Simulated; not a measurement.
**AlAsH₆O₂S (built from SMILES [AsH3].[OH][Al]([OH])[SH]): search for a transition state**

Aim: find the saddle point of a four-centre ligand exchange that is to form Al1–As6, S2–H5 and break Al1–S2, H5–As6, prove it by its vibrations, and relax downhill on both sides to see what it joins.

Program: an electronic-structure code, Gaussian basis. Level of theory: PBE0-D4, def2-SVP first, then def2-TZVP. These are calculated values, not measurements.

152 further runs of the same task are left out: 152 set aside as unsound or not needed. Runs told in other sessions of the task aren't counted.

**1. Where the work starts**

The guess: 11 atoms, charge 0, spin multiplicity 1.

Atoms are counted from 1 here; the program's logs count them from 0.

Bond lengths: Al1–S2 2.479 Å, Al1–O3 1.645 Å, Al1–O4 1.652 Å, Al1–H5 1.691 Å, Al1–As6 2.499 Å, S2–H7 1.327 Å, O3–H8 0.945 Å, O4–H9 0.945 Å, As6–H10 1.517 Å, As6–H11 1.508 Å. Angles: S2–Al1–O3 101.4°, S2–Al1–O4 102.0°, S2–Al1–H5 42.7°, S2–Al1–As6 107.8°, O3–Al1–O4 130.9°, O3–Al1–H5 112.7°, O3–Al1–As6 110.2°, O4–Al1–H5 113.8°, O4–Al1–As6 102.7°, H5–Al1–As6 65.2°, Al1–S2–H7 91.3°, Al1–O3–H8 173.8°, Al1–O4–H9 171.2°, Al1–As6–H10 67.5°, Al1–As6–H11 92.9°, H10–As6–H11 89.2°.

Geometry (Å):

```xyz
11
AlAsH6O2S
Al   -0.3414    0.0186   -0.2310
S     1.5460    0.5949   -1.7308
O    -0.8162   -1.4300   -0.8486
O    -1.1407    1.4597   -0.1155
H     1.3400    0.1589   -0.1163
As    0.5806   -0.2867    2.0720
H     1.4954    1.8670   -1.3549
H    -1.0723   -2.2215   -1.2959
H    -1.6710    2.2406   -0.1661
H    -0.8815   -0.6792    1.9764
H     0.9609   -1.7223    1.8109
```

Distances that are to change: Al1–As6 2.50 Å, S2–H5 1.68 Å, Al1–S2 2.48 Å, H5–As6 2.36 Å.

**2. Relaxing the guess with the reacting distances held**

Input file hold/in.yaml:

```yaml
crystal:
  periodic: [false, false, false]
  atoms:
    - {symbol: Al, position_ang: [-0.341400, 0.018600, -0.231000]}
    - {symbol: S, position_ang: [1.546000, 0.594900, -1.730800]}
    - {symbol: O, position_ang: [-0.816200, -1.430000, -0.848600]}
    - {symbol: O, position_ang: [-1.140700, 1.459700, -0.115500]}
    - {symbol: H, position_ang: [1.340000, 0.158900, -0.116300]}
    - {symbol: As, position_ang: [0.580600, -0.286700, 2.072000]}
    - {symbol: H, position_ang: [1.495400, 1.867000, -1.354900]}
    - {symbol: H, position_ang: [-1.072300, -2.221500, -1.295900]}
    - {symbol: H, position_ang: [-1.671000, 2.240600, -0.166100]}
    - {symbol: H, position_ang: [-0.881500, -0.679200, 1.976400]}
    - {symbol: H, position_ang: [0.960900, -1.722300, 1.810900]}
basis:
  gaussian: {orbitals: def2-SVP}
hamiltonian: {xc: pbe0, dispersion: d4}
relax: {f_tol: 0.04, max_steps: 150, escape_saddle: false, constraints: [{distance: [0, 5]}, {distance: [1, 4]}, {distance: [0, 1]}, {distance: [4, 5]}]}
```

Run with:

```bash
$ dft run in.yaml --threads 8 --pin off --events-out ev --progress --plain --max-ram 19148MiB
```

The runs that follow: Force constants to start from; Saddle search in the small basis; Saddle search in triple zeta; Checking the order of the point; Relaxing after a step of 0.30 Å one way along the mode; Relaxing after a step of 0.30 Å the other way along the mode.

Q: Predict the outcome of this session. Wanted: imaginary mode; barrier from the start side; barrier from the end side; energy of the step; pairs that change; zero-point energy at the saddle.

**Answer**, as computed:

| quantity | value |
| --- | --- |
| imaginary mode | 886i cm⁻¹ |
| barrier from the start side | 113.1 kJ/mol |
| barrier from the end side | 66.3 kJ/mol |
| energy of the step | +46.8 kJ/mol |
| pairs that change | S2–H5 formed, Al1–S2 loosened, H5–As6 broken |
| zero-point energy at the saddle | 1.574 eV |

What this shows: One imaginary mode, 886i cm⁻¹, makes this a first-order saddle. The two relaxations end on the structures that were planned. A bond meant to break is only loosened at the end: the products stay bound as an adduct. At PBE0-D4/def2-TZVP the electronic barrier is 113.1 kJ/mol, about 46 kT at 298 K, and the step runs 46.8 kJ/mol uphill.

Run times: 160 of the runs behind this (inputs of 3 to 11 atoms) needed 0.15 s to 3.4 min of wall time each (median 1.6 s), on 8 threads of Arm Neoverse V2. For example: PBE0-D4/def2-SVP (5 runs, 11 atoms), 0.95 to 53 s each; PBE0-D4/def2-TZVP relaxation (4 runs, 3 to 8 atoms), 0.5 to 29 s each; PBE0-D4/def2-TZVP vibrational analysis (7 runs, 3 to 11 atoms), 0.55 s to 2.2 min each; PBE0-D4/def2-TZVP (2 runs, 11 atoms), 87 to 89 s each. This isn't a like-for-like benchmark. The hosts were shared, so the times are rough. The program was a development build.
